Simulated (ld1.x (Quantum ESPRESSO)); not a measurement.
# N: generating and testing a PAW potential

Aim: build the potential from the settings below, then test how well it stands in for the atom: other configurations, scattering, ghost states and the plane-wave cutoff that it needs.

The numbers are computed with ld1.x (Quantum ESPRESSO) 7.5 (PBE, non-relativistic, spin-unpolarised reference atom).

**1. Settings**

The settings as typed:

| Item | Value |
| --- | --- |
| element | nitrogen (N, Z = 7) |
| type | PAW |
| frozen core | [He] |
| valence charge | 5 |
| reference configuration | 2s2 2p1.5 (charge +1.5) |
| partial waves | 2s (bound): rcut 0.70, rcutus 1.00 bohr; 2s channel at -1.45 Ry: rcut 0.70, rcutus 1.00 bohr; 2p (bound): rcut 1.95, rcutus 2.25 bohr; 2p channel at -1.3 Ry: rcut 1.95, rcutus 2.25 bohr; 3d channel at 0.25 Ry: rcut 1.95, rcutus 2.35 bohr; 3d channel at 0.65 Ry: rcut 1.95, rcutus 2.35 bohr |
| local potential | all-electron potential smoothed inside 0.75 bohr (lloc = -1) |
| core correction | Bessel-smoothed model core inside 0.60 bohr |
| augmentation charge | PSQ, inside the norm-conserving radii |

An earlier all-electron run gives the scale for the radii.

All-electron outer shells of the reference configuration (PBE, non-relativistic, ld1.x):

| shell | level (eV) | outermost node (bohr) | outermost maximum (bohr) |
| --- | --- | --- | --- |
| 1s | -411.91 | – | 0.15 |
| 2s | -40.47 | 0.32 | 0.98 |
| 2p | -28.74 | – | 0.89 |
| 3d | -4.56 | – | 3.83 |

**2. Generating the potential**

File N.in:

```
 &input
   title='N', zed=7., rel=0, dft='PBE', iswitch=3,
   config='[He] 2s2 2p1.5 3d-2',
   nld=3, rlderiv=2.55, eminld=-5.0, emaxld=5.0, deld=0.02
 /
 &inputp
   pseudotype=3, lpaw=.true., tm=.true., lloc=-1, rcloc=0.75,
   nlcc=.true., new_core_ps=.true., rcore=0.60,
   which_augfun='PSQ', rmatch_augfun_nc=.true.,
   file_pseudopw='N.UPF', file_wfcaegen='ae.wfc', file_wfcncgen='nc.wfc', file_beta='beta', file_chi='chi', file_wfcusgen='us.wfc'
 /
6
2S  1  0   2.00   0.00  0.70  1.00  0.0
2S  1  0   0.00  -1.45  0.70  1.00  0.0
2P  2  1   1.50   0.00  1.95  2.25  0.0
2P  2  1   0.00  -1.30  1.95  2.25  0.0
3D  3  2  -2.00   0.25  1.95  2.35  0.0
3D  3  2  -2.00   0.65  1.95  2.35  0.0
 &test
   configts(1)='2s2 2p1.5'
 /
```

Run with:

```console
ld1.x < N.in > N.out
```

Output in N.out (without the banner and most projector matrices):

```text
     Program LD1 v.7.5
     --------------------------- All-electron run ----------------------------

     N

     atomic number is  7.00
     dft =PBE   lsd =0 sic =0 latt =0  beta=0.20 tr2=1.0E-14
     Exchange-correlation= PBE
                           (   1   4   3   4   0   0   0)
     mesh =1085 r(mesh) =  99.89202 a.u. xmin = -7.00 dx = 0.01250
     1 Ry =  13.60569312 eV

     n l     nl                  e(Ry)          e(Ha)          e(eV)
     1 0     1S 1( 2.00)       -30.2748       -15.1374      -411.9096
     2 0     2S 1( 2.00)        -2.9743        -1.4872       -40.4678
     2 1     2P 1( 1.50)        -2.1121        -1.0560       -28.7361

     final scf error:  1.1E-15 reached in  21 iterations

     Etot =    -106.937242 Ry,     -53.468621 Ha,   -1454.955295 eV

     Ekin =     106.675761 Ry,      53.337881 Ha,    1451.397672 eV
     Encl =    -242.307984 Ry,    -121.153992 Ha,   -3296.768067 eV
     Eh   =      40.603294 Ry,      20.301647 Ha,     552.435952 eV
     Exc  =     -11.908313 Ry,      -5.954156 Ha,    -162.020852 eV

     normalization and overlap integrals

     s(1S/1S) =  1.000000  <r> =   0.2297  <r2> =    0.0714  r(max) =   0.1483
     s(2S/2S) =  1.000000  <r> =   1.2080  <r2> =    1.7363  r(max) =   0.9793
     s(2P/2P) =  1.000000  <r> =   1.2015  <r2> =    1.8055  r(max) =   0.8861

     ------------------------ End of All-electron run ------------------------

     --------------------- Generating PAW atomic setup --------------------

      Generating local potential from pseudized AE potential:
      Matching radius rcloc =   0.7500

      Local pseudo, rcloc= 0.744 Estimated cut-off energy=    41.49 Ry

      Computing core charge for nlcc:

       r > 0.60 : true rho core
      Core charge pseudized with two Bessel functions
      Integrated core pseudo-charge :   0.60
      Wfc-us  2S rcutus= 1.004  Estimated cut-off energy=    44.39 Ry
      Wfc-us  2S rcutus= 1.004  Estimated cut-off energy=    47.26 Ry
      Wfc-us  2P rcutus= 2.235  Estimated cut-off energy=    16.70 Ry
      Wfc-us  2P rcutus= 2.235  Estimated cut-off energy=    30.64 Ry
      Wfc-us  3D rcutus= 2.349  Estimated cut-off energy=    20.18 Ry
      Wfc-us  3D rcutus= 2.349  Estimated cut-off energy=    21.01 Ry

     Required augmentation: PSQ   radius:    2.350000

     Q pseudized with Bessel functions
     Expected ecutrho=     600.8515 due to l1=  0   l2=  1

     Estimated PAW energy =  -25.690036 Ryd

     The PAW screened D coefficients
     2.39693     2.04111     0.00000     0.00000     0.00000     0.00000
     2.04111     1.73941     0.00000     0.00000     0.00000     0.00000
     0.00000     0.00000    -1.31731    -0.27293     0.00000     0.00000
     0.00000     0.00000    -0.27293    -0.16373     0.00000     0.00000
     0.00000     0.00000     0.00000     0.00000    -0.00381    -0.00251
     0.00000     0.00000     0.00000     0.00000    -0.00251     0.00023

     The PAW descreened D coefficients (US)
     1.38227     1.14975     0.00000     0.00000     0.00000     0.00000
     1.14975     0.95615     0.00000     0.00000     0.00000     0.00000
     0.00000     0.00000     2.88269     1.14514     0.00000     0.00000
     0.00000     0.00000     1.14514    -1.34726     0.00000     0.00000
     0.00000     0.00000     0.00000     0.00000     0.08160     0.09792
     0.00000     0.00000     0.00000     0.00000     0.09792     0.11884

     ------------------- End of pseudopotential generation -------------------

     [... the all-electron block is printed once more ...]


     Computing logarithmic derivative in   2.54813
     Computing logarithmic derivative in   2.54813
     Computing the partial wave expansion
     R is outside the sphere for l=    0 j= 0.00
     R is outside the sphere for l=    0 j= 0.00
     R is outside the sphere for l=    1 j= 0.00
     R is outside the sphere for l=    1 j= 0.00
     R is outside the sphere for l=    2 j= 0.00
     R is outside the sphere for l=    2 j= 0.00

     ---------------------- Testing the pseudopotential ----------------------

     N

     atomic number is  7.00   valence charge is  5.00
     dft = SLA  PW   PBX  PBC   lsd =0 sic =0 latt =0  beta=0.20 tr2=1.0E-14
     mesh =1085 r(mesh) =  99.89202 xmin = -7.00 dx = 0.01250

     n l     nl             e AE (Ry)        e PS (Ry)    De AE-PS (Ry)
     1 0     2S   1( 2.00)       -2.97433       -2.97433        0.00000
     2 1     2P   1( 1.50)       -2.11206       -2.11206        0.00000

     eps = 9.6E-26  iter =  1

     Etot =    -106.937242 Ry,     -53.468621 Ha,   -1454.955295 eV
     Etotps =   -25.690036 Ry,     -12.845018 Ha,    -349.530742 eV

     Ekin =      18.543833 Ry,       9.271916 Ha,     252.301701 eV
     Encl =     -41.572189 Ry,     -20.786094 Ha,    -565.618441 eV
     Ehrt =       9.246633 Ry,       4.623316 Ha,     125.806851 eV
     Ecxc =     -11.908313 Ry,      -5.954156 Ha,    -162.020852 eV
     (Ecc =      -1.080278 Ry,      -0.540139 Ha,     -14.697932 eV)

     ---------------------- End of pseudopotential test ----------------------
```

It took 1.7 s on 1 thread, shared host. (Generation and the later configuration tests together.)

All-electron and pseudo partial waves u(r) = r·R(r), from the program's wave files:

```
r (bohr)   2p AE   2p PS
   0.118  0.1139  0.0131
   0.235  0.3163  0.0508
   0.353  0.5115  0.1105
   0.470  0.6646  0.1860
   0.588  0.7740  0.2721
   0.705  0.8414  0.3604
   0.822  0.8728  0.4446
   0.940  0.8749  0.5189
   1.058  0.8548  0.5777
   1.175  0.8192  0.6172
   1.292  0.7734  0.6367
   1.410  0.7208  0.6365
   1.528  0.6652  0.6188
   1.645  0.6094  0.5873
   1.763  0.5541  0.5458
   1.880  0.5015  0.4994
   1.998  0.4514  0.4512
   2.115  0.4050  0.4051
   2.232  0.3622  0.3622
   2.350  0.3226  0.3226
   2.468  0.2865  0.2865
   2.585  0.2541  0.2541
   2.702  0.2248  0.2248
   2.820  0.1982  0.1982
   2.938  0.1744  0.1744
   3.055  0.1533  0.1533
```

**3. Configuration tests**

File N.test.in:

```
 &input
   title='N', zed=7., rel=0, dft='PBE', iswitch=2,
   config='[He] 2s2 2p1.5 3d-2'
 /
 &test
   file_pseudo='N.UPF', nconf=8,
   configts(1)='2s2 2p1.5',
   configts(2)='2s2 2p3',
   configts(3)='2s2 2p2',
   configts(4)='2s2 2p1',
   configts(5)='2s1 2p0',
   configts(6)='2s2 2p3.3',
   configts(7)='2s2 2p2.5',
   configts(8)='2s0 2p5'
 /
```

Run with:

```console
ld1.x < N.test.in > N.test.out
```

N.test.out, the pseudopotential blocks:

```text
     ---------------------- Testing the pseudopotential ----------------------

     N

     atomic number is  7.00   valence charge is  5.00
     dft =SLA  PW   PBX  PBC   lsd =0 sic =0 latt =0  beta=0.20 tr2=1.0E-14
     mesh =1085 r(mesh) =  99.89202 xmin = -7.00 dx = 0.01250

     n l     nl             e AE (Ry)        e PS (Ry)    De AE-PS (Ry)
     1 0     2S   1( 2.00)       -2.97433       -2.97433        0.00000
     2 1     2P   1( 1.50)       -2.11206       -2.11206        0.00000

     eps = 6.0E-19  iter =  1

     Etot =    -106.937242 Ry,     -53.468621 Ha,   -1454.955294 eV
     Etotps =   -25.690036 Ry,     -12.845018 Ha,    -349.530742 eV

     Ekin =      18.543833 Ry,       9.271916 Ha,     252.301701 eV
     Encl =     -41.572189 Ry,     -20.786094 Ha,    -565.618441 eV
     Ehrt =       9.246633 Ry,       4.623316 Ha,     125.806851 eV
     Ecxc =     -11.908313 Ry,      -5.954156 Ha,    -162.020852 eV
     (Ecc =      -1.080278 Ry,      -0.540139 Ha,     -14.697932 eV)

     ---------------------- End of pseudopotential test ----------------------

     ---------------------- Testing the pseudopotential ----------------------

     N

     atomic number is  7.00   valence charge is  5.00
     dft =SLA  PW   PBX  PBC   lsd =0 sic =0 latt =0  beta=0.20 tr2=1.0E-14
     mesh =1085 r(mesh) =  99.89202 xmin = -7.00 dx = 0.01250

     n l     nl             e AE (Ry)        e PS (Ry)    De AE-PS (Ry)
     1 0     2S   1( 2.00)       -1.36397       -1.40855        0.04459  !
     2 1     2P   1( 3.00)       -0.52146       -0.57848        0.05702  !

     eps = 4.1E-15  iter = 18

     Etot =    -108.842527 Ry,     -54.421263 Ha,   -1480.878020 eV
     Etotps =   -27.634008 Ry,     -13.817004 Ha,    -375.979830 eV
     dEtot_ae =      -1.905285 Ry
     dEtot_ps =      -1.943972 Ry,   Delta E=       0.038687 Ry

     Ekin =      19.869529 Ry,       9.934765 Ha,     270.338716 eV
     Encl =     -50.542861 Ry,     -25.271430 Ha,    -687.670651 eV
     Ehrt =      16.098533 Ry,       8.049266 Ha,     219.031698 eV
     Ecxc =     -13.059209 Ry,      -6.529605 Ha,    -177.679592 eV
     (Ecc =      -1.080278 Ry,      -0.540139 Ha,     -14.697932 eV)

     ---------------------- End of pseudopotential test ----------------------

     ---------------------- Testing the pseudopotential ----------------------

     N

     atomic number is  7.00   valence charge is  5.00
     dft =SLA  PW   PBX  PBC   lsd =0 sic =0 latt =0  beta=0.20 tr2=1.0E-14
     mesh =1085 r(mesh) =  99.89202 xmin = -7.00 dx = 0.01250

     n l     nl             e AE (Ry)        e PS (Ry)    De AE-PS (Ry)
     1 0     2S   1( 2.00)       -2.38383       -2.39501        0.01117  !
     2 1     2P   1( 2.00)       -1.52095       -1.53462        0.01367  !

     eps = 9.3E-15  iter =  9

     Etot =    -107.843157 Ry,     -53.921579 Ha,   -1467.280906 eV
     Etotps =   -26.598927 Ry,     -13.299464 Ha,    -361.896840 eV
     dEtot_ae =      -0.905916 Ry
     dEtot_ps =      -0.908891 Ry,   Delta E=       0.002976 Ry

     Ekin =      19.325013 Ry,       9.662506 Ha,     262.930193 eV
     Encl =     -45.116732 Ry,     -22.558366 Ha,    -613.844409 eV
     Ehrt =      11.539918 Ry,       5.769959 Ha,     157.008583 eV
     Ecxc =     -12.347126 Ry,      -6.173563 Ha,    -167.991207 eV
     (Ecc =      -1.080278 Ry,      -0.540139 Ha,     -14.697932 eV)

     ---------------------- End of pseudopotential test ----------------------

     ---------------------- Testing the pseudopotential ----------------------

     N

     atomic number is  7.00   valence charge is  5.00
     dft =SLA  PW   PBX  PBC   lsd =0 sic =0 latt =0  beta=0.20 tr2=1.0E-14
     mesh =1085 r(mesh) =  99.89202 xmin = -7.00 dx = 0.01250

     n l     nl             e AE (Ry)        e PS (Ry)    De AE-PS (Ry)
     1 0     2S   1( 2.00)       -3.61062       -3.60684       -0.00378
     2 1     2P   1( 1.00)       -2.75729       -2.75390       -0.00339

     eps = 8.2E-15  iter = 10

     Etot =    -105.722074 Ry,     -52.861037 Ha,   -1438.422091 eV
     Etotps =   -24.476097 Ry,     -12.238049 Ha,    -333.014269 eV
     dEtot_ae =       1.215168 Ry
     dEtot_ps =       1.213938 Ry,   Delta E=       0.001230 Ry

     Ekin =      17.359042 Ry,       8.679521 Ha,     236.181796 eV
     Encl =     -37.461795 Ry,     -18.730898 Ha,    -509.693687 eV
     Ehrt =       7.046995 Ry,       3.523498 Ha,      95.879257 eV
     Ecxc =     -11.420340 Ry,      -5.710170 Ha,    -155.381636 eV
     (Ecc =      -1.080278 Ry,      -0.540139 Ha,     -14.697932 eV)

     ---------------------- End of pseudopotential test ----------------------

     ---------------------- Testing the pseudopotential ----------------------

     N

     atomic number is  7.00   valence charge is  5.00
     dft =SLA  PW   PBX  PBC   lsd =0 sic =0 latt =0  beta=0.20 tr2=1.0E-14
     mesh =1085 r(mesh) =  99.89202 xmin = -7.00 dx = 0.01250

     n l     nl             e AE (Ry)        e PS (Ry)    De AE-PS (Ry)
     1 0     2S   1( 1.00)       -6.43225       -6.43423        0.00198
     2 1     2P   1( 0.00)       -5.70048       -5.72556        0.02508  !

     eps = 1.8E-15  iter = 11

     Etot =     -96.545478 Ry,     -48.272739 Ha,   -1313.568140 eV
     Etotps =   -15.295716 Ry,      -7.647858 Ha,    -208.108822 eV
     dEtot_ae =      10.391764 Ry
     dEtot_ps =      10.394319 Ry,   Delta E=      -0.002555 Ry

     Ekin =       7.717092 Ry,       3.858546 Ha,     104.996388 eV
     Encl =     -14.683251 Ry,      -7.341626 Ha,    -199.775810 eV
     Ehrt =       0.856873 Ry,       0.428437 Ha,      11.658354 eV
     Ecxc =      -9.186431 Ry,      -4.593215 Ha,    -124.987755 eV
     (Ecc =      -1.080278 Ry,      -0.540139 Ha,     -14.697932 eV)

     ---------------------- End of pseudopotential test ----------------------

     ---------------------- Testing the pseudopotential ----------------------

     N

     atomic number is  7.00   valence charge is  5.00
     dft =SLA  PW   PBX  PBC   lsd =0 sic =0 latt =0  beta=0.20 tr2=1.0E-14
     mesh =1085 r(mesh) =  99.89202 xmin = -7.00 dx = 0.01250

     n l     nl             e AE (Ry)        e PS (Ry)    De AE-PS (Ry)
     1 0     2S   1( 2.00)       -1.10976       -1.15783        0.04807  !
     2 1     2P   1( 3.30)       -0.27756       -0.34060        0.06304  !

     eps = 4.2E-15  iter = 20

     Etot =    -108.961629 Ry,     -54.480814 Ha,   -1482.498481 eV
     Etotps =   -27.771316 Ry,     -13.885658 Ha,    -377.848002 eV
     dEtot_ae =      -2.024387 Ry
     dEtot_ps =      -2.081280 Ry,   Delta E=       0.056893 Ry

     Ekin =      19.849950 Ry,       9.924975 Ha,     270.072331 eV
     Encl =     -51.792906 Ry,     -25.896453 Ha,    -704.678385 eV
     Ehrt =      17.402601 Ry,       8.701301 Ha,     236.774452 eV
     Ecxc =     -13.230961 Ry,      -6.615481 Ha,    -180.016401 eV
     (Ecc =      -1.080278 Ry,      -0.540139 Ha,     -14.697932 eV)

     ---------------------- End of pseudopotential test ----------------------

     ---------------------- Testing the pseudopotential ----------------------

     N

     atomic number is  7.00   valence charge is  5.00
     dft =SLA  PW   PBX  PBC   lsd =0 sic =0 latt =0  beta=0.20 tr2=1.0E-14
     mesh =1085 r(mesh) =  99.89202 xmin = -7.00 dx = 0.01250

     n l     nl             e AE (Ry)        e PS (Ry)    De AE-PS (Ry)
     1 0     2S   1( 2.00)       -1.84441       -1.87298        0.02857  !
     2 1     2P   1( 2.50)       -0.98849       -1.02432        0.03583  !

     eps = 7.0E-15  iter = 12

     Etot =    -108.467959 Ry,     -54.233980 Ha,   -1475.781768 eV
     Etotps =   -27.235895 Ry,     -13.617947 Ha,    -370.563224 eV
     dEtot_ae =      -1.530718 Ry
     dEtot_ps =      -1.545859 Ry,   Delta E=       0.015141 Ry

     Ekin =      19.740698 Ry,       9.870349 Ha,     268.585885 eV
     Encl =     -48.090654 Ry,     -24.045327 Ha,    -654.306684 eV
     Ehrt =      13.844559 Ry,       6.922279 Ha,     188.364820 eV
     Ecxc =     -12.730498 Ry,      -6.365249 Ha,    -173.207244 eV
     (Ecc =      -1.080278 Ry,      -0.540139 Ha,     -14.697932 eV)

     ---------------------- End of pseudopotential test ----------------------

     ---------------------- Testing the pseudopotential ----------------------

     N

     atomic number is  7.00   valence charge is  5.00
     dft =SLA  PW   PBX  PBC   lsd =0 sic =0 latt =0  beta=0.20 tr2=1.0E-14
     mesh =1085 r(mesh) =  99.89202 xmin = -7.00 dx = 0.01250

     n l     nl             e AE (Ry)        e PS (Ry)    De AE-PS (Ry)
     1 0     2S   1( 0.00)       -1.42642       -1.48639        0.05997  !
     2 1     2P   1( 5.00)       -0.58013       -0.65240        0.07227  !

     eps = 3.4E-15  iter = 13

     Etot =    -107.153490 Ry,     -53.576745 Ha,   -1457.897502 eV
     Etotps =   -25.969998 Ry,     -12.984999 Ha,    -353.339826 eV
     dEtot_ae =      -0.216248 Ry
     dEtot_ps =      -0.279963 Ry,   Delta E=       0.063714 Ry

     Ekin =      17.534967 Ry,       8.767483 Ha,     238.575375 eV
     Encl =     -46.403342 Ry,     -23.201671 Ha,    -631.349625 eV
     Ehrt =      15.674549 Ry,       7.837275 Ha,     213.263106 eV
     Ecxc =     -12.776173 Ry,      -6.388086 Ha,    -173.828683 eV
     (Ecc =      -1.080278 Ry,      -0.540139 Ha,     -14.697932 eV)

     ---------------------- End of pseudopotential test ----------------------
```

Excitation and ionisation energies from 2s2 2p1.5, with the error of the potential. The frozen-core shift comes from a second all-electron run, not shown, with the core orbitals held at their reference shape; it is that run's ΔE less the relaxed one.

| valence configuration | charge | ΔE all-electron (eV) | error AE − PS (meV) | frozen-core shift (meV) |
| --- | --- | --- | --- | --- |
| 2s2 2p3 | 0 | -25.923 | +526 | +0.5 |
| 2s2 2p2 | +1 | -12.326 | +40 | +0.2 |
| 2s2 2p1 | +2 | 16.533 | +17 | +0.3 |
| 2s1 2p0 | +4 | 141.387 | -35 | +25 |
| 2s2 2p3.3 | -0.3 | -27.543 | +774 | +0.6 |
| 2s2 2p2.5 | +0.5 | -20.826 | +206 | +0.4 |
| 2s0 2p5 | 0 | -2.942 | +867 | +1.6 |

**4. Does it scatter like the atom?**

Taken from the files of the generation run. The phase is arctan(r·u′/u) with u = r·R, unwrapped, with energies in Ry. A pole is an energy at which the radial function vanishes at the test radius. The pseudo phase is shifted by a multiple of π to meet the all-electron one at the reference energy. Levels narrower than the energy grid can be missing from the poles. Left out: p, where the overlap operator is not positive , so their phases aren't trusted. The last column is the largest difference on the grid between −1 and +1 Ry.

| channel | radius (bohr) | reference (Ry) | poles AE | poles PS | window around the reference with phases within 0.05 rad (Ry) | largest difference near zero (rad) |
| --- | --- | --- | --- | --- | --- | --- |
| s | 2.55 | -2.97 | -2.83, 3.03 | -2.83, 3.03 | the whole range | 0.000 |
| d | 2.55 | 0.25 | 1.86 | 1.81, 2.32 | below 2.1 | 0.000 |

Phases (rad) along the scan:

```
E (Ry)    d AE    d PS    s AE    s PS
 -5.00   1.386   1.386   1.350   1.350
 -4.48   1.375   1.374   1.325   1.325
 -3.96   1.361   1.360   1.281   1.281
 -3.44   1.343   1.343   1.150   1.150
 -2.92   1.321   1.320  -1.436  -1.436
 -2.40   1.290   1.290  -1.761  -1.761
 -1.88   1.246   1.245  -1.853  -1.853
 -1.36   1.175   1.175  -1.951  -1.951
 -0.84   1.040   1.040  -2.112  -2.112
 -0.32   0.691   0.691  -2.491  -2.491
  0.20  -0.379  -0.379  -3.434  -3.434
  0.72  -1.179  -1.179  -4.172  -4.172
  1.24  -1.433  -1.433  -4.442  -4.442
  1.76  -1.554  -1.560  -4.567  -4.567
  2.28  -1.637  -4.689  -4.641  -4.641
  2.80  -1.715  -4.811  -4.693  -4.693
  3.32  -1.814  -4.883  -4.735  -4.735
  3.84  -1.994  -4.969  -4.773  -4.773
  4.36  -2.521  -5.103  -4.811  -4.812
  4.88  -3.800  -5.380  -4.857  -4.857
```

**5. Cutoff and ghost test in a Bessel basis**

This step uses the generator's waves and projectors in a separate script. Basis: spherical Bessel functions vanishing at 20 bohr, q² up to the cutoff; potential fixed at the reference.

No cutoffs are read. The overlap operator is not positive in p (lowest eigenvalue -1.666), so the test is not defined there. The ghost test is not conclusive.

**6. What came out**

| quantity | value |
| --- | --- |
| cutoffs | not determined |
| bound ghosts | not determined |
| largest test error (AE − PS) | +867 meV, for 2s0 2p5 |
| largest phase difference near zero energy, channels read | 0.000 rad |
| lowest eigenvalue of the overlap (Bessel basis) | -1.666 (p) |
| density cutoff estimated by the generator | 601 Ry |

What this shows: The overlap operator is not positive definite in p, so a plane-wave run would break down once the basis is large enough. The worst unpolarised test, 2s0 2p5, is off by 867 meV on 2.9 eV; by total energies transferability rates as poor. Freezing the core alone would shift it much less, so the error comes from the pseudisation. No cutoffs are read. Ghosts could not be judged. Near zero energy the phases of the channels with partial waves that could be evaluated agree within 0.001 rad.
